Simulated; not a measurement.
C2H6AlNS, SMILES NC[C]([AlH2])=S, vertical energies of changing the electron count

Computed with an electronic-structure code, Python API.

The cells in order, each with its output:

```python
import dft
from ase import Atoms


def energy_of(molecule, charge=0, unpaired=0):
    calc = molecule.calculation().basis(gaussian="def2-SVP").functional("cam_b3lyp")
    if charge:
        calc = calc.charge(charge)
    if unpaired:
        calc = calc.spin("collinear", total=unpaired)
    report = calc.run().report
    if report["published_state_doubts"]:
        print("  doubts:", report["published_state_doubts"])
    return report["free_energy_ev"]
```

```python
atoms = Atoms(["N", "C", "C", "Al", "S", "H", "H", "H", "H", "H", "H"], positions=[
    [-0.5656, 1.544, 0.4526],
    [-0.938, 0.1619, 0.4415],
    [0.287, -0.6481, 0.6005],
    [1.4472, -1.1915, -0.9659],
    [0.8691, -0.8959, 1.9038],
    [-0.0916, 1.8221, -0.4404],
    [-1.4881, 2.1195, 0.3923],
    [-1.6131, -0.0355, 1.2589],
    [-1.4311, -0.0939, -0.4702],
    [0.8466, -0.8582, -2.4058],
    [2.7431, -1.9814, -0.7468],
])
geometry = dft.Crystal.molecule_from_ase(atoms)
```

```python
# delta-SCF style differences, no relaxation
parent = energy_of(geometry, 0, 0)
cation = energy_of(geometry, 1, 1)
print(f"E(N)   = {parent:.5f} eV")
print(f"E(N-1) = {cation:.5f} eV  (1 unpaired)")
print(f"vertical ionisation energy {cation - parent:.3f} eV")
```

    E(N)   = -21081.36601 eV
    E(N-1) = -21073.73297 eV  (1 unpaired)
    vertical ionisation energy 7.633 eV

At this unrelaxed geometry removing an electron costs 7.63 eV.

Total energies depend on the basis set; only differences at equal settings carry meaning. The geometry is a force-field or estimated start, not a minimum of this method, and the basis set is short of its limit. All parts are taken at fixed geometry, without zero-point energy. At an unrelaxed start these energies can be a whole eV from those at the minimum, and a small affinity can change sign. It ran for 15 s on 1 thread of Arm Neoverse V1, with other jobs on the host, peak memory 0.44 GiB.
